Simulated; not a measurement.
**Gd2SO2 (Ce2O2S type): how the settings move a calculation**

Question: which choices in the input matter for Gd2SO2 (Ce2O2S type)?

Program: an electronic-structure code. Level of theory: reference: DFT PBE+U, scalar-relativistic, plane waves, PAW. These are calculated values, not measurements.

3 further runs of the same task are left out: 1 that didn't finish, 2 set aside as unsound or not needed. Runs told in other sessions of the task aren't counted.

### Step 1. The system as given

It takes space group P-3m1 (No. 164, trigonal). Conventional cell: a = 3.874 Å, b = 3.874 Å, c = 6.598 Å, α = 90.00°, β = 90.00°, γ = 120.00°. Gd (site symmetry 3m) has 4 O at 2.31 Å and 3 S at 2.90 Å in its first shell of neighbours. O (site symmetry 3m) is surrounded by 4 Gd at 2.31 Å. S (site symmetry -3m) is surrounded by 6 Gd at 2.90 Å.

Coordinates:

```cif
data_structure
_symmetry_space_group_name_H-M 'P-3m1'
_symmetry_Int_Tables_number 164
_cell_length_a 3.8735
_cell_length_b 3.8735
_cell_length_c 6.5975
_cell_angle_alpha 90.000
_cell_angle_beta 90.000
_cell_angle_gamma 120.000
_cell_volume 85.73
loop_
_atom_site_label
_atom_site_type_symbol
_atom_site_symmetry_multiplicity
_atom_site_Wyckoff_symbol
_atom_site_fract_x
_atom_site_fract_y
_atom_site_fract_z
_atom_site_occupancy
Gd1 Gd 2 d 0.33333 0.66667 0.28000 1
O1 O 2 d 0.33333 0.66667 0.63000 1
S1 S 1 a 0.00000 0.00000 0.00000 1
```

### Step 2. The reference run

input.yaml reads:

```yaml
crystal:
  lattice:
    - [3.8735225393, 0.0, 0.0]
    - [-1.9367612697, 3.3545689211, 0.0]
    - [0.0, 0.0, 6.597545871]
  atoms:
    - { symbol: Gd, position: [0.3333333333, 0.6666666667, 0.28], spin: 7.55 }
    - { symbol: Gd, position: [0.6666666667, 0.3333333333, 0.72], spin: -7.55 }
    - { symbol: O, position: [0.3333333333, 0.6666666667, 0.63] }
    - { symbol: O, position: [0.6666666667, 0.3333333333, 0.37] }
    - { symbol: S, position: [0.0, 0.0, 0.0] }
basis:
  ecutwfc: 420
  ecutrho_ratio: 4
kpoints:
  mp_grid: { grid: [8, 8, 4] }
hamiltonian:
  xc: pbe
  hubbard: { sites: [{ species: Gd, l: f, u_eff: 6.0 }] }
scf:
  occupations: { method: gaussian, width: 0.05 }
  lower_state_search: "off"
output:
  forces: true
  stress: true
  eigenvalues: true
  populations: true
magnetization:
  spin_polarized: true
relax:
  f_tol: 0.015
  max_steps: 40
  cell: { stress_tol: 0.15, fix: [volume] }
checkpoint:
  read: start.run
  write: ck
  compress: false
  write_wavefunctions: false
  write_every: 100000
```

Run with:

```
dft run input.yaml --threads 8 --pin off --max-ram 12288MiB --backend cpu --events-out ev --progress --plain --runs-dir out
```

Excerpt of the output:

```text
[...]
Basis set: ecut = 420 eV, 1679 PW (Γ), exchange–correlation on 54×54×90 points (8 copies of the dense FFT grid, shifted against one another)
[...]
Magnetic group: BNS 164.87 (UNI 1317), of the structure as read, at distance tolerance 4.4e-5 Å
k-points: 35 of 256 (time reversal used)
[...]
SCF iter   1: F=—  HF=-20711.658724 eV  |F-HF|=—  |Δ(HF+E_count)|=         —  Δρ=1.90e-6 (↑1.90e-6 ↓1.90e-6)  dr2=1.61e-8  dr2_m=8.81e-11  M=0.000 μB ∫|m|=14.203 μB  β_m=0.30  ethr=9.86e-9  ⟨swp⟩=4.2  Hψ=21247  notcnv=0
preconditioner: auto → Resta (q_TF=auto, 2.526 Å⁻¹)  ε∞=4.8  [insulator: Δε(μ)=3.175 eV  Ē_g=14.532 eV  σ=0.050 eV  W_gap=1.00  n_scr=22 (ndim 8)  ℏωp=28.4 eV  f_vac=0.025  D(μ)=0.00/eV (n_scr^D=0)  ε∞_Penn≈4.8]
[...]
SCF iter   2: F=-20711.658724 eV  HF=-20711.658724 eV  |F-HF|=3.21e-9  |Δ(HF+E_count)|=   1.52e-7  Δρ=1.33e-6 (↑1.33e-6 ↓1.33e-6)  dr2=8.98e-9  dr2_m=4.19e-11  M=0.000 μB ∫|m|=14.203 μB  ethr=2.97e-11  ⟨swp⟩=7.4  Hψ=12235  notcnv=0
[...]
relax step   1: F+E_penalty+E_count = -20711.65872414 eV  Δ(F+E_penalty+E_count) = +0.000e0 eV  max|allowed force component| = 4.379e-2 eV/Å  Δτ_max = 0.0000 Å  P = +2.154 GPa  Ω = 85.729 Å³  fix = [volume]  reactions: volume +2.154 GPa  (2 SCF iters, dr2 thre
Basis set: ecut = 420 eV, 1655 PW (Γ), exchange–correlation on 54×54×90 points (8 copies of the dense FFT grid, shifted against one another)
[...]
relax step   2: F+E_penalty+E_count = -20711.66008687 eV  Δ(F+E_penalty+E_count) = -1.363e-3 eV  max|allowed force component| = 1.513e-1 eV/Å  Δτ_max = 0.0126 Å  P = +2.466 GPa  Ω = 85.729 Å³  energy of the carried Pulay correction = +1.585e-16 eV  fix = [volu
[...]
relax step   3: F+E_penalty+E_count = -20711.66250660 eV  Δ(F+E_penalty+E_count) = -2.420e-3 eV  max|allowed force component| = 4.716e-2 eV/Å  Δτ_max = 0.0080 Å  P = +2.277 GPa  Ω = 85.729 Å³  energy of the carried Pulay correction = +1.056e-16 eV  fix = [volu
[...]
relax step   4: F+E_penalty+E_count = -20711.66280250 eV  Δ(F+E_penalty+E_count) = -2.959e-4 eV  max|allowed force component| = 3.744e-2 eV/Å  Δτ_max = 0.0063 Å  P = +2.243 GPa  Ω = 85.729 Å³  energy of the carried Pulay correction = +1.056e-16 eV  fix = [volu
[...]
relax step   5: F+E_penalty+E_count = -20711.66286056 eV  Δ(F+E_penalty+E_count) = -5.806e-5 eV  max|allowed force component| = 3.006e-2 eV/Å  Δτ_max = 0.0029 Å  P = +2.185 GPa  Ω = 85.729 Å³  energy of the carried Pulay correction = +1.585e-16 eV  fix = [volu
[...]
relax step   6: F+E_penalty+E_count = -20711.66291339 eV  Δ(F+E_penalty+E_count) = -5.283e-5 eV  max|allowed force component| = 2.137e-4 eV/Å  Δτ_max = 0.0014 Å  P = +2.215 GPa  Ω = 85.729 Å³  energy of the carried Pulay correction = +5.282e-17 eV  fix = [volu
[...]
SCF iter   3: F=—  HF=-20711.663130 eV  |F-HF|=—  |Δ(HF+E_count)|=   1.40e-5  Δρ=2.37e-6 (↑2.37e-6 ↓2.37e-6)  dr2=9.29e-9  dr2_m=7.07e-11  M=0.000 μB ∫|m|=14.205 μB  β_m=0.54  ethr=3.00e-10  ⟨swp⟩=2.0  Hψ=4445  notcnv=0
[...]
relax step   7: F+E_penalty+E_count = -20711.66313005 eV  Δ(F+E_penalty+E_count) = -2.167e-4 eV  max|allowed force component| = 6.210e-4 eV/Å  Δτ_max = 0.0000 Å  P = +2.218 GPa  Ω = 85.729 Å³  fix = [volume]  reactions: volume +2.218 GPa  stress off target by 
[...]
SCF converged after 4 iterations
Magnetization: 0.0000 μB (27.0000 up, 27.0000 down)
[...]
Free energy (F): -20711.663130 eV
[...]
E sigma→0 (E₀):  -20711.663130 eV
Fermi energy:    12.453403 eV
[...]
  P = ⅓ Tr σ = 2.2182 GPa (22.182 kbar)
[...]
--- Relaxed structure (6 steps of the walk, 6 accepted, 1 SCFs on fresh bases) ---
[...]
```

It took 25 s on 8 threads of Arm Neoverse V1, shared host; peak memory 0.69 GiB.

### Step 3. Changing settings: ecutrho_ratio 6, basis.precision f64, eigensolver.kind davidson, accuracy high, lower_state_search left out

input.yaml reads:

```yaml
crystal:
  lattice:
    - [3.855938694006, 2.873647839073e-11, 5.661251173404e-19]
    - [-1.927969347028, 3.33934086443, -5.661251173453e-19]
    - [9.64248017802e-19, -5.567088526435e-19, 6.657855305208]
  atoms:
    - { symbol: Gd, position: [0.3333333333333, 0.6666666666667, 0.28030566392], spin: 7.0 }
    - { symbol: Gd, position: [0.6666666666667, 0.3333333333333, 0.7196943361442], spin: -7.0 }
    - { symbol: O, position: [0.3333333333333, 0.6666666666667, 0.629942134893] }
    - { symbol: O, position: [0.6666666666667, 0.3333333333333, 0.3700578649318] }
    - { symbol: S, position: [4.043939962052e-27, -4.043939695598e-27, 1.111219904739e-10] }
basis:
  ecutwfc: 420
  ecutrho_ratio: 6
  precision: f64
kpoints:
  mp_grid: { grid: [8, 8, 4] }
hamiltonian:
  xc: pbe
  hubbard: { sites: [{ species: Gd, l: f, u_eff: 6.0 }] }
scf:
  occupations: { method: gaussian, width: 0.05 }
  eigensolver: { kind: davidson }
output:
  forces: true
  stress: true
magnetization:
  spin_polarized: true
accuracy: high
```

Run with:

```
dft run input.yaml --threads 8 --pin off --max-ram 12288MiB --backend cpu --events-out ev --progress --plain --runs-dir out
```

Output, cut to the lines that bear on the results:

```text
Warning: RAYON_NUM_THREADS=8 ignored (pool sized by the plan → 8); use --threads N
Gd: projections on atomic orbitals take those of the free atom [Kr 4d10] 4f7 5s2 5p6 5d1 6s2, of charge +0.00 (hamiltonian.pseudopotentials.projection_atoms); the dataset's partial waves leave at most 2.5e-4 of an orbital's norm unspanned inside its sphere
O: projections on atomic orbitals take those of the free atom [He] 2s2 2p4, of charge +0.00 (hamiltonian.pseudopotentials.projection_atoms); the dataset's partial waves leave at most 1.9e-8 of an orbital's norm unspanned inside its sphere
S: projections on atomic orbitals take those of the free atom [Ne] 3s2 3p4, of charge +0.00 (hamiltonian.pseudopotentials.projection_atoms); the dataset's partial waves leave at most 1.6e-7 of an orbital's norm unspanned inside its sphere
[...]
Pseudopotentials: kind: paw
Pseudopotential: Gd, paw, valence charge 18, recommended cutoff 420 eV (normal), Gd.paw
Pseudopotential: O, paw, valence charge 6, recommended cutoff 420 eV (normal), O.paw
Pseudopotential: S, paw, valence charge 6, recommended cutoff 420 eV (normal), S.paw
Functional definition: PBE
[...]
davidson cushion auto → off  (block headroom 14 ≥ Hubbard manifold empty extent 7; pin scf.eigensolver.cushion to override)
Crystal: 5 atoms, lattice volume = 85.729 Å³
Basis set: ecut = 420 eV, 1655 PW (Γ), exchange–correlation on 72×72×128 points (8 copies of the dense FFT grid, shifted against one another)
[...]
spin=Collinear: Resta preconditioning applied to the charge; magnetization (m = ρ↑ − ρ↓) channel mixes plain (no charge-response kernel on spin).
[...]
SCF iter  15: F=-20711.663136 eV  HF=-20711.663136 eV  |F-HF|=1.46e-11  |Δ(HF+E_count)|=  5.82e-11  Δρ=1.07e-7 (↑9.39e-8 ↓1.07e-7)  dr2=3.07e-11  dr2_m=1.26e-13  M=0.000 μB ∫|m|=14.205 μB  ethr=1.00e-12  ⟨swp⟩=2.5  Hψ=5005  notcnv=0
[...]
SCF converged after 15 iterations
Magnetization: 0.0000 μB (27.0000 up, 27.0000 down)
Absolute magnetization: 14.2060 μB (∫|ρ↑−ρ↓|, with the PAW one-centre terms)
Spin contamination: 7.0170 ħ² per cell (⟨S²⟩ above its minimum at these occupations)
Per-site moments (μB) at R_I (Å): [(6.85964832073652, 0.9508247859721135), (-6.859648219544834, 0.9508247861425588), (0.01946216122468449, 0.9508247861425588), (-0.019462094979120652, 0.9508247859721135), (8.341287682119237e-10, 1.1983049838267599)]
Free energy (F): -20711.663136 eV
[...]
E sigma→0 (E₀):  -20711.663136 eV
Fermi energy:    12.453406 eV
[...]
--- Forces (eV/Å), atoms counted from 1 ---
  atom   1  Gd    -0.00000000    -0.00000000     0.00036752
  atom   2  Gd     0.00000000     0.00000000    -0.00036729
  atom   3  O     -0.00000000    -0.00000000    -0.00062521
  atom   4  O     -0.00000000     0.00000000     0.00062505
  atom   5  S      0.00000000    -0.00000000    -0.00000008
[...]
--- Stress (GPa, compression-positive) ---
        2.197991       0.000000      -0.000000
        0.000000       2.197991      -0.000000
       -0.000000       0.000000       2.258525
  P = ⅓ Tr σ = 2.2182 GPa (22.182 kbar)
Occupation matrices written to <dir>
```

Run time: 9.6 s. Hardware: 8 threads of Arm Neoverse V1, shared host; peak memory 0.69 GiB.

Changing the numerical grids, arithmetic precision, solver, accuracy level and search for lower states leaves the energy as it was (0.0 meV/atom).

### Step 4. A run with other settings

input.yaml reads:

```yaml
crystal:
  lattice:
    - [3.855938694006, 2.873647839073e-11, 5.661251173404e-19]
    - [-1.927969347028, 3.33934086443, -5.661251173453e-19]
    - [9.64248017802e-19, -5.567088526435e-19, 6.657855305208]
  atoms:
    - { symbol: Gd, position: [0.3333333333333, 0.6666666666667, 0.28030566392], spin: 7.0 }
    - { symbol: Gd, position: [0.6666666666667, 0.3333333333333, 0.7196943361442], spin: -7.0 }
    - { symbol: O, position: [0.3333333333333, 0.6666666666667, 0.629942134893] }
    - { symbol: O, position: [0.6666666666667, 0.3333333333333, 0.3700578649318] }
    - { symbol: S, position: [4.043939962052e-27, -4.043939695598e-27, 1.111219904739e-10] }
basis:
  ecutwfc: 420
  ecutrho_ratio: 4
kpoints:
  mp_grid: { grid: [6, 6, 3] }
hamiltonian:
  xc: pbe
  hubbard: { sites: [{ species: Gd, l: f, u_eff: 6.0 }] }
  pseudopotentials: { kind: paw, source: jth }
scf:
  occupations: { method: gaussian, width: 0.05 }
output:
  forces: true
  stress: true
magnetization:
  spin_polarized: true
```

Run with:

```
dft run input.yaml --threads 8 --pin off --max-ram 12288MiB --backend cpu --events-out ev --progress --plain --runs-dir out
```

Output:

```text
Error: no pseudopotential record for Gd at <dir> Nothing was run.
  By this build's list the table `kind: paw`, `source: jth` of `hamiltonian.pseudopotentials` has no Gd in this build's library.
Fix: take Gd from another table that serves this run, or name a record of your own for Gd alone.
  `kind`, and `accuracy` or `source` (`level` with this project's own files alone, `core` of norm-conserving files with no table named), under `hamiltonian.pseudopotentials` apply to every element of the deck. For PBE this build's library has files of Gd, which may not all serve this run, under
    kind: paw      source: dft, or accuracy: standard or stringent (the limits of `source: dft`: that key's Limitations)
    kind: nc       accuracy: lanthanide_3plus (`lanthanide_3plus` for 3+ ions alone)
  To change Gd alone, name a record of the deck's `kind` under `hamiltonian.pseudopotentials.paw`, as `Gd: <path>` (`python -m dft.pseudopotential add <file.upf> <file.paw>` makes one from a UPF file).
  `python` is the interpreter of the environment that holds the engine's wheel, or a checkout's `.venv/bin/python`.
```

Wall time 0.04 s (8 threads of Arm Neoverse V1, shared host); peak memory 0.066 GiB.

### Step 5. What went wrong

The program refused the input before any cycle. The line that matters: «no pseudopotential record for Gd at <dir> Nothing was run.»

### Step 6. Changed: preconditioner ldos, lower_state_search left out

input.yaml reads:

```yaml
crystal:
  lattice:
    - [3.855938694006, 2.873647839073e-11, 5.661251173404e-19]
    - [-1.927969347028, 3.33934086443, -5.661251173453e-19]
    - [9.64248017802e-19, -5.567088526435e-19, 6.657855305208]
  atoms:
    - { symbol: Gd, position: [0.3333333333333, 0.6666666666667, 0.28030566392], spin: 7.0 }
    - { symbol: Gd, position: [0.6666666666667, 0.3333333333333, 0.7196943361442], spin: -7.0 }
    - { symbol: O, position: [0.3333333333333, 0.6666666666667, 0.629942134893] }
    - { symbol: O, position: [0.6666666666667, 0.3333333333333, 0.3700578649318] }
    - { symbol: S, position: [4.043939962052e-27, -4.043939695598e-27, 1.111219904739e-10] }
basis:
  ecutwfc: 420
  ecutrho_ratio: 4
kpoints:
  mp_grid: { grid: [8, 8, 4] }
hamiltonian:
  xc: pbe
  hubbard: { sites: [{ species: Gd, l: f, u_eff: 6.0 }] }
scf:
  occupations: { method: gaussian, width: 0.05 }
  mixing: { preconditioner: ldos }
output:
  forces: true
  stress: true
magnetization:
  spin_polarized: true
```

Run with:

```
dft run input.yaml --threads 8 --pin off --max-ram 12288MiB --backend cpu --events-out ev --progress --plain --runs-dir out
```

Output, cut to the lines that bear on the results:

```text
Warning: RAYON_NUM_THREADS=8 ignored (pool sized by the plan → 8); use --threads N
Gd: projections on atomic orbitals take those of the free atom [Kr 4d10] 4f7 5s2 5p6 5d1 6s2, of charge +0.00 (hamiltonian.pseudopotentials.projection_atoms); the dataset's partial waves leave at most 2.5e-4 of an orbital's norm unspanned inside its sphere
O: projections on atomic orbitals take those of the free atom [He] 2s2 2p4, of charge +0.00 (hamiltonian.pseudopotentials.projection_atoms); the dataset's partial waves leave at most 1.9e-8 of an orbital's norm unspanned inside its sphere
S: projections on atomic orbitals take those of the free atom [Ne] 3s2 3p4, of charge +0.00 (hamiltonian.pseudopotentials.projection_atoms); the dataset's partial waves leave at most 1.6e-7 of an orbital's norm unspanned inside its sphere
[...]
[... 1 set-up line as earlier in the session ...]
[...]
Absolute magnetization: 14.2061 μB (∫|ρ↑−ρ↓|, with the PAW one-centre terms)
Spin contamination: 7.0170 ħ² per cell (⟨S²⟩ above its minimum at these occupations)
Per-site moments (μB) at R_I (Å): [(6.859648043597845, 0.9508247859721135), (-6.859647695064573, 0.9508247861425588), (0.01945681973470029, 0.9508247861425588), (-0.019456593263392094, 0.9508247859721135), (-3.21898278353357e-7, 1.1983049838267599)]
Free energy (F): -20711.663130 eV
[...]
E sigma→0 (E₀):  -20711.663130 eV
Fermi energy:    12.453401 eV
[...]
--- Forces (eV/Å), atoms counted from 1 ---
  atom   1  Gd     0.00000000    -0.00000000     0.00039050
  atom   2  Gd     0.00000000     0.00000000    -0.00042092
  atom   3  O      0.00000000    -0.00000000    -0.00062296
  atom   4  O      0.00000000     0.00000000     0.00061450
  atom   5  S     -0.00000000    -0.00000000     0.00006301
[...]
--- Stress (GPa, compression-positive) ---
        2.197968       0.000000      -0.000000
        0.000000       2.197968      -0.000000
       -0.000000       0.000000       2.258460
  P = ⅓ Tr σ = 2.2181 GPa (22.181 kbar)
Occupation matrices written to <dir>
```

Run time: 6 s. Hardware: 8 threads of Arm Neoverse V1, shared host; peak memory 0.65 GiB.

The changed input (mixing and search for lower states) leaves the energy the same to the digits printed.

### Step 7. All runs together

| run | ending | energy change | pressure (GPa) | gap (eV) | abs. moment (μB) | force (eV/Å) | cycles | time |
| --- | --- | --- | --- | --- | --- | --- | --- | --- |
| reference | converged | 0 | 2.2 | 3.12 | 14.21 | 0.00 | - | 25 s |
| 1: ecutrho_ratio 6, basis.precision f64, eigensolver.kind davidson, accuracy high, lower_state_search left out | converged | 0.0 meV/atom | 2.2 | 3.12 | 14.21 | 0.00 | 15 | 9.6 s |
| 2: mp_grid.grid [6, 6, 3], pseudopotentials.kind paw, pseudopotentials.source jth, lower_state_search left out | refused | - | - | - | - | - | - | 0.04 s |
| 3: preconditioner ldos, lower_state_search left out | converged | 0.0 meV/atom | 2.2 | 3.12 | 14.21 | 0.00 | 12 | 6 s |

Times don't compare one to one where runs were asked for different outputs or read a saved state (see the inputs); cycles may leave out searches for a lower state.

What this shows: Of the converged runs whose energies compare with the reference's, none moves it noticeably. The gap of the reference lacks spin-orbit coupling, though the cell holds Gd. 1 of the 3 altered inputs did not end normally.
